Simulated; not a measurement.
# A bilayer of two SiSeS sheets of the 1T type, the upper one turned upside down (mirrored in its plane): a line through an energy map

One line of a two-coordinate grid on a bilayer of two SiSeS sheets of the 1T type, the upper one turned upside down (mirrored in its plane) (6 atoms in the cell): distance between the facing planes of atoms is varied, at slide of the upper layer along the long diagonal of the hexagonal surface cell, from S5 above S2 = 0.00 Å.

Computed with an electronic-structure code (DFT PBE+D3(BJ), scalar-relativistic, plane waves, PAW, unless a step's input says otherwise).

2 further runs of the same task are left out: 2 set aside as unsound or not needed.

### Step 1. The structure to begin with

It takes space group P-6m2 (No. 187, hexagonal). The conventional cell has a = 3.375 Å, b = 3.375 Å, c = 23.021 Å, α = 90.00°, β = 90.00°, γ = 120.00°. Si (site symmetry 3m) has 3 S at 2.34 Å and 3 Se at 2.43 Å as nearest neighbours. S (site symmetry 3m) is surrounded by 3 Si at 2.34 Å. Se (site symmetry 3m) has 3 Si at 2.43 Å as nearest neighbours.

Coordinates:

```
Si S Se
1.0
     3.37494    0.00000    0.00000
    -1.68747    2.92278    0.00000
     0.00000    0.00000   23.02085
Si S Se
2 2 2
Cartesian
  0.0000 0.0000 5.9569
  0.0000 0.0000 11.5039
  0.0000 1.9485 7.2604
  0.0000 1.9485 10.2004
  1.6875 0.9743 4.5000
  1.6875 0.9743 12.9609
```

This is the geometry of the first run shown, built on a cell relaxed beforehand with the same method.

### Step 2. The scan

Atoms count from 1 in the order of the input.

The upper layer of a bilayer is slid along a line and lifted, both layers rigid.

First coordinate, slide of the upper layer along the long diagonal of the hexagonal surface cell, from S5 above S2: 9 values from 0.00 to 5.20 Å, periodic. Second coordinate, distance between the facing planes of atoms: 6 values from 2.94 to 4.74 Å.

Nothing else is relaxed. Energies count from the two layers apart. Points are written as (first, second).

### Step 3. Grid point (0.00 Å, 2.94 Å)

The cell repeats along c, and a dipole correction in the vacuum removes the field between the copies.

The input, input.yaml:

```yaml
crystal:
  lattice:
    - [3.3749372877, 0.0, 0.0]
    - [-1.6874686438, 2.9227814273, 0.0]
    - [0.0, 0.0, 23.0208509056]
  atoms:
    - { symbol: Si, position: [0.0, 0.0, 0.2587628958] }
    - { symbol: S, position: [0.3333333333, 0.6666666667, 0.3153847563] }
    - { symbol: Se, position: [0.6666666667, 0.3333333333, 0.1954749639] }
    - { symbol: Si, position: [0.0, 0.0, 0.4997169265] }
    - { symbol: S, position: [0.3333333333, 0.6666666667, 0.4430950661] }
    - { symbol: Se, position: [0.6666666667, 0.3333333333, 0.5630048585] }
basis:
  ecutwfc: 420
kpoints:
  mp_grid: { grid: [9, 9, 1] }
hamiltonian:
  xc: pbe
  dispersion: d3bj
scf:
  occupations: { method: gaussian, width: 0.05 }
output:
  forces: true
  eigenvalues: true
efield:
  axis: 3
  dipole_correction: true
  ramp_width: 0.04
```

On the command line:

```bash
dft run input.yaml --threads 1 --pin off --max-ram 3072MiB --backend cpu --events-out ev --progress --plain --runs-dir out
```

Standard output, cut to the lines that bear on the results:

```text
Warning: RAYON_NUM_THREADS=1 ignored (pool sized by the plan → 1); use --threads N
[...]
Pseudopotentials: kind: paw
Pseudopotential: Si, paw, valence charge 4, recommended cutoff 420 eV (normal), Si.paw
Pseudopotential: S, paw, valence charge 6, recommended cutoff 420 eV (normal), S.paw
Pseudopotential: Se, paw, valence charge 16, recommended cutoff 420 eV (normal), Se.paw
Functional definition: PBE
[...]
Crystal: 6 atoms, lattice volume = 227.082 Å³
Basis set: ecut = 420 eV, 4481 PW (Γ), exchange–correlation on 48×48×320 points (8 copies of the dense FFT grid, shifted against one another)
Bands: 32, of which v1, the nominal top of the filled ones, is band 26 counted from 1 (25 counted from 0)
Symmetry: 6 space group operations
k-points: 12 of 81 (time reversal used)
[...]
SCF iter   1: F=—  HF=-14017.877240 eV  |F-HF|=—  |Δ(HF+E_count)|=         —  Δρ=1.91e-3  dr2=6.57e-2  ethr=1.77e-3  p=-0.000 e·Å  D=-1.35e-7 V/Å  ΔV_dip=0.00 eV  dr2_dipole=1.05e-8  V_vac-E_F(+/−)=5.22/5.22 eV  ⟨swp⟩=10.3  Hψ=2176  notcnv=0
[...]
SCF iter   9: F=-14017.871243 eV  HF=-14017.871243 eV  |F-HF|=2.49e-8  |Δ(HF+E_count)|=   2.85e-7  Δρ=2.21e-6  dr2=3.26e-8  ethr=1.92e-10  p=-0.000 e·Å  D=-6.67e-6 V/Å  ΔV_dip=0.00 eV  dr2_dipole=7.53e-11  V_vac-E_F(+/−)=5.34/5.34 eV  ⟨swp⟩=13.0  Hψ=1894  notcnv=0
[...]
SCF converged after 9 iterations
Free energy (F): -14017.871243 eV
[...]
E sigma→0 (E₀):  -14017.871243 eV
Fermi energy:    1.491028 eV
Dipole field:    D = -0.000018 V/Å  (p = -0.000022 e·Å, saw-weighted, corrected)
Work function:   Φ+ = 5.3383 eV   Φ− = 5.3379 eV
Levels:          The Fermi level and band energies are counted from a zero that moves with the ramp; work functions are not
[...]
--- Forces (eV/Å), atoms counted from 1 ---
  atom   1  Si     0.00000000     0.00000000    -0.11653808
  atom   2  S      0.00000000    -0.00000000    -0.79194606
  atom   3  Se     0.00000000     0.00000000    -0.02731249
  atom   4  Si    -0.00000000     0.00000000     0.11652424
  atom   5  S     -0.00000000    -0.00000000     0.79194004
  atom   6  Se     0.00000000     0.00000000     0.02735929
[...]
--- Band table (eV; the first three rows and the last of 12) ---
[...]
```

Wall time 26 s (1 thread of Intel Xeon at 2.50GHz (Skylake/Cascade Lake), shared host); peak memory 0.44 GiB.

From the log: gap on the mesh 0.46 eV (a mesh can miss band crossings, so it may be none).

That is 0.163 J/m² from the zero.

### Step 4. The run at (0.00 Å, 3.21 Å)

input.yaml, as its differences from that of step 3:

```diff
@@ -9,5 +9,5 @@
     - { symbol: Se, position: [0.6666666667, 0.3333333333, 0.1954749639] }
-    - { symbol: Si, position: [0.0, 0.0, 0.4997169265] }
-    - { symbol: S, position: [0.3333333333, 0.6666666667, 0.4430950661] }
-    - { symbol: Se, position: [0.6666666667, 0.3333333333, 0.5630048585] }
+    - { symbol: Si, position: [0.0, 0.0, 0.5114454244] }
+    - { symbol: S, position: [0.3333333333, 0.6666666667, 0.4548235639] }
+    - { symbol: Se, position: [0.6666666667, 0.3333333333, 0.5747333563] }
 basis:
```

On the command line:

```bash
dft run input.yaml --threads 1 --pin off --max-ram 3072MiB --backend cpu --events-out ev --progress --plain --runs-dir out
```

Standard output, cut to the lines that bear on the results:

```text
Warning: RAYON_NUM_THREADS=1 ignored (pool sized by the plan → 1); use --threads N
[...]
[... 5 set-up lines as earlier in the session ...]
[...]
Crystal: 6 atoms, lattice volume = 227.082 Å³
Basis set: ecut = 420 eV, 4481 PW (Γ), exchange–correlation on 48×48×320 points (8 copies of the dense FFT grid, shifted against one another)
Bands: 32, of which v1, the nominal top of the filled ones, is band 26 counted from 1 (25 counted from 0)
[... 1 set-up line as earlier in the session ...]
k-points: 12 of 81 (time reversal used)
[...]
SCF converged after 9 iterations
Free energy (F): -14018.037679 eV
[...]
E sigma→0 (E₀):  -14018.037679 eV
Fermi energy:    1.521919 eV
Dipole field:    D = -0.000000 V/Å  (p = -0.000000 e·Å, saw-weighted, corrected)
Work function:   Φ+ = 5.2880 eV   Φ− = 5.2880 eV
Levels:          The Fermi level and band energies are counted from a zero that moves with the ramp; work functions are not
[...]
--- Forces (eV/Å), atoms counted from 1 ---
  atom   1  Si     0.00000000     0.00000000    -0.03994146
  atom   2  S     -0.00000000    -0.00000000    -0.31996266
  atom   3  Se     0.00000000     0.00000000    -0.00604475
  atom   4  Si     0.00000000     0.00000000     0.03993064
  atom   5  S      0.00000000    -0.00000000     0.31996273
  atom   6  Se     0.00000000     0.00000000     0.00606120
[...]
--- Band table (eV; the first three rows and the last of 12) ---
[...]
```

Wall time 28 s (1 thread of Intel Xeon at 2.50GHz (Skylake/Cascade Lake), shared host); peak memory 0.44 GiB.

Read from this run: gap on the mesh 0.55 eV (a mesh can miss band crossings, so it may be none).

On the map this point reads −0.107 J/m².

### Step 5. The run at (0.00 Å, 3.46 Å)

input.yaml, as its differences from that of step 4:

```diff
@@ -9,5 +9,5 @@
     - { symbol: Se, position: [0.6666666667, 0.3333333333, 0.1954749639] }
-    - { symbol: Si, position: [0.0, 0.0, 0.5114454244] }
-    - { symbol: S, position: [0.3333333333, 0.6666666667, 0.4548235639] }
-    - { symbol: Se, position: [0.6666666667, 0.3333333333, 0.5747333563] }
+    - { symbol: Si, position: [0.0, 0.0, 0.5223051446] }
+    - { symbol: S, position: [0.3333333333, 0.6666666667, 0.4656832841] }
+    - { symbol: Se, position: [0.6666666667, 0.3333333333, 0.5855930765] }
 basis:
```

On the command line:

```bash
dft run input.yaml --threads 1 --pin off --max-ram 3072MiB --backend cpu --events-out ev --progress --plain --runs-dir out
```

Standard output, cut to the lines that bear on the results:

```text
[...]
SCF converged after 9 iterations
Free energy (F): -14018.093851 eV
[...]
E sigma→0 (E₀):  -14018.093851 eV
Fermi energy:    1.538963 eV
Dipole field:    D = 0.000256 V/Å  (p = 0.000322 e·Å, saw-weighted, corrected)
Work function:   Φ+ = 5.2555 eV   Φ− = 5.2614 eV
Levels:          The Fermi level and band energies are counted from a zero that moves with the ramp; work functions are not
[...]
--- Forces (eV/Å), atoms counted from 1 ---
  atom   1  Si     0.00000000     0.00000000    -0.00649305
  atom   2  S      0.00000000    -0.00000000    -0.11036070
  atom   3  Se     0.00000000     0.00000000     0.00232828
  atom   4  Si     0.00000000     0.00000000     0.00694665
  atom   5  S     -0.00000000    -0.00000000     0.11008808
  atom   6  Se     0.00000000     0.00000000    -0.00262605
[...]
--- Band table (eV; the first three rows and the last of 12) ---
[...]
```

Wall time 25 s (1 thread of Intel Xeon at 2.50GHz (Skylake/Cascade Lake), shared host); peak memory 0.44 GiB.

Read from this run: gap on the mesh 0.61 eV (a mesh can miss band crossings, so it may be none).

Energy on the map's scale: −0.198 J/m².

### Step 6. Grid point (0.00 Å, 3.74 Å)

input.yaml, as its differences from that of step 5:

```diff
@@ -9,5 +9,5 @@
     - { symbol: Se, position: [0.6666666667, 0.3333333333, 0.1954749639] }
-    - { symbol: Si, position: [0.0, 0.0, 0.5223051446] }
-    - { symbol: S, position: [0.3333333333, 0.6666666667, 0.4656832841] }
-    - { symbol: Se, position: [0.6666666667, 0.3333333333, 0.5855930765] }
+    - { symbol: Si, position: [0.0, 0.0, 0.5344680312] }
+    - { symbol: S, position: [0.3333333333, 0.6666666667, 0.4778461708] }
+    - { symbol: Se, position: [0.6666666667, 0.3333333333, 0.5977559631] }
 basis:
```

On the command line:

```bash
dft run input.yaml --threads 1 --pin off --max-ram 3072MiB --backend cpu --events-out ev --progress --plain --runs-dir out
```

Standard output, cut to the lines that bear on the results:

```text
Warning: RAYON_NUM_THREADS=1 ignored (pool sized by the plan → 1); use --threads N
[...]
[... 5 set-up lines as earlier in the session ...]
[...]
Crystal: 6 atoms, lattice volume = 227.082 Å³
Basis set: ecut = 420 eV, 4481 PW (Γ), exchange–correlation on 48×48×320 points (8 copies of the dense FFT grid, shifted against one another)
Bands: 32, of which v1, the nominal top of the filled ones, is band 26 counted from 1 (25 counted from 0)
[... 1 set-up line as earlier in the session ...]
k-points: 12 of 81 (time reversal used)
[...]
SCF iter  10: F=-14018.106060 eV  HF=-14018.106060 eV  |F-HF|=4.75e-9  |Δ(HF+E_count)|=   1.82e-9  Δρ=7.04e-7  dr2=3.87e-9  ethr=1.92e-10  p=-0.000 e·Å  D=-8.47e-6 V/Å  ΔV_dip=0.00 eV  dr2_dipole=2.16e-9  V_vac-E_F(+/−)=5.24/5.24 eV  ⟨swp⟩=4.9  Hψ=1242  notcnv=0
[...]
SCF converged after 10 iterations
Free energy (F): -14018.106060 eV
[...]
E sigma→0 (E₀):  -14018.106060 eV
Fermi energy:    1.550111 eV
Dipole field:    D = 0.000050 V/Å  (p = 0.000063 e·Å, saw-weighted, corrected)
Work function:   Φ+ = 5.2367 eV   Φ− = 5.2378 eV
Levels:          The Fermi level and band energies are counted from a zero that moves with the ramp; work functions are not
[...]
--- Forces (eV/Å), atoms counted from 1 ---
  atom   1  Si     0.00000000     0.00000000     0.00901069
  atom   2  S      0.00000000    -0.00000000    -0.00690258
  atom   3  Se     0.00000000     0.00000000     0.00605148
  atom   4  Si    -0.00000000     0.00000000    -0.00891519
  atom   5  S     -0.00000000    -0.00000000     0.00684045
  atom   6  Se     0.00000000     0.00000000    -0.00610962
[...]
--- Band table (eV; the first three rows and the last of 12) ---
[...]
```

Run time: 29 s. Hardware: 1 thread of Intel Xeon at 2.50GHz (Skylake/Cascade Lake), shared host; peak memory 0.43 GiB.

From the log: gap on the mesh 0.65 eV (a mesh can miss band crossings, so it may be none).

Energy on the map's scale: −0.218 J/m².

### Step 7. Point (0.00 Å, 4.14 Å)

input.yaml, as its differences from that of step 6:

```diff
@@ -9,5 +9,5 @@
     - { symbol: Se, position: [0.6666666667, 0.3333333333, 0.1954749639] }
-    - { symbol: Si, position: [0.0, 0.0, 0.5344680312] }
-    - { symbol: S, position: [0.3333333333, 0.6666666667, 0.4778461708] }
-    - { symbol: Se, position: [0.6666666667, 0.3333333333, 0.5977559631] }
+    - { symbol: Si, position: [0.0, 0.0, 0.5518435836] }
+    - { symbol: S, position: [0.3333333333, 0.6666666667, 0.4952217231] }
+    - { symbol: Se, position: [0.6666666667, 0.3333333333, 0.6151315155] }
 basis:
```

On the command line:

```bash
dft run input.yaml --threads 1 --pin off --max-ram 3072MiB --backend cpu --events-out ev --progress --plain --runs-dir out
```

Standard output, cut to the lines that bear on the results:

```text
[...]
SCF converged after 9 iterations
Free energy (F): -14018.089949 eV
[...]
E sigma→0 (E₀):  -14018.089949 eV
Fermi energy:    1.557584 eV
Dipole field:    D = 0.000053 V/Å  (p = 0.000066 e·Å, saw-weighted, corrected)
Work function:   Φ+ = 5.2190 eV   Φ− = 5.2202 eV
Levels:          The Fermi level and band energies are counted from a zero that moves with the ramp; work functions are not
[...]
--- Forces (eV/Å), atoms counted from 1 ---
  atom   1  Si     0.00000000     0.00000000     0.01446486
  atom   2  S      0.00000000    -0.00000000     0.03657195
  atom   3  Se     0.00000000     0.00000000     0.00677109
  atom   4  Si     0.00000000     0.00000000    -0.01434991
  atom   5  S     -0.00000000    -0.00000000    -0.03665082
  atom   6  Se     0.00000000     0.00000000    -0.00683634
[...]
--- Band table (eV; the first three rows and the last of 12) ---
[...]
```

Wall time 27 s (1 thread of Intel Xeon at 2.50GHz (Skylake/Cascade Lake), shared host); peak memory 0.44 GiB.

From the log: gap on the mesh 0.69 eV (a mesh can miss band crossings, so it may be none).

That is −0.192 J/m² from the zero.

### Step 8. Grid point (0.00 Å, 4.74 Å)

input.yaml, as its differences from that of step 7:

```diff
@@ -9,5 +9,5 @@
     - { symbol: Se, position: [0.6666666667, 0.3333333333, 0.1954749639] }
-    - { symbol: Si, position: [0.0, 0.0, 0.5518435836] }
-    - { symbol: S, position: [0.3333333333, 0.6666666667, 0.4952217231] }
-    - { symbol: Se, position: [0.6666666667, 0.3333333333, 0.6151315155] }
+    - { symbol: Si, position: [0.0, 0.0, 0.5779069121] }
+    - { symbol: S, position: [0.3333333333, 0.6666666667, 0.5212850516] }
+    - { symbol: Se, position: [0.6666666667, 0.3333333333, 0.641194844] }
 basis:
```

On the command line:

```bash
dft run input.yaml --threads 1 --pin off --max-ram 3072MiB --backend cpu --events-out ev --progress --plain --runs-dir out
```

Standard output, cut to the lines that bear on the results:

```text
[...]
SCF converged after 9 iterations
Free energy (F): -14018.055205 eV
[...]
E sigma→0 (E₀):  -14018.055205 eV
Fermi energy:    1.558676 eV
Dipole field:    D = 0.000029 V/Å  (p = 0.000037 e·Å, saw-weighted, corrected)
Work function:   Φ+ = 5.2069 eV   Φ− = 5.2076 eV
Levels:          The Fermi level and band energies are counted from a zero that moves with the ramp; work functions are not
[...]
--- Forces (eV/Å), atoms counted from 1 ---
  atom   1  Si     0.00000000     0.00000000     0.01198035
  atom   2  S     -0.00000000    -0.00000000     0.03460158
  atom   3  Se     0.00000000     0.00000000     0.00536339
  atom   4  Si     0.00000000     0.00000000    -0.01192039
  atom   5  S     -0.00000000    -0.00000000    -0.03465234
  atom   6  Se     0.00000000     0.00000000    -0.00539418
[...]
--- Band table (eV; the first three rows and the last of 12) ---
[...]
```

It took 24 s on 1 thread of Intel Xeon at 2.50GHz (Skylake/Cascade Lake), shared host; peak memory 0.44 GiB.

From the log: gap on the mesh 0.71 eV; ionisation potential 5.56 eV; electron affinity 4.85 eV.

On the map this point reads −0.136 J/m².

### Step 9. The line in numbers

| distance between the facing planes of atoms (Å) | step | energy (J/m²) | slope (J/m² per Å) | band gap on the k-mesh (eV) | binding energy against the separate layers (meV/Å²) |
| --- | --- | --- | --- | --- | --- |
| 2.94 | 3 | 0.163 | −1.52 | 0.46 | 10.2 |
| 3.21 | 4 | −0.107 | −0.59 | 0.55 | −6.7 |
| 3.46 | 5 | −0.198 | −0.19 | 0.61 | −12.4 |
| 3.74 | 6 | −0.218 | 0.01 | 0.65 | −13.6 |
| 4.14 | 7 | −0.192 | 0.09 | 0.69 | −12.0 |
| 4.74 | 8 | −0.136 | 0.08 | 0.71 | −8.5 |

Energies count from the two layers apart. Slopes come from the forces (and the stress, where the cell changes), not from differences of energies.

Along the line the energy is lowest at 3.74 Å, −0.218 J/m² from the zero. Energies and slopes round the minimum, fitted together, put the minimum at 3.710 Å, with a curvature of about 0.47 J/m² per Å². The highest point computed, at 2.94 Å, lies 0.381 J/m² above the lowest. This is one cut through a surface in two coordinates; the map's lowest point lies off it.

The gaps are Kohn-Sham values of a semilocal functional, not quasiparticle or optical gaps. Such gaps usually fall short of the measured ones.
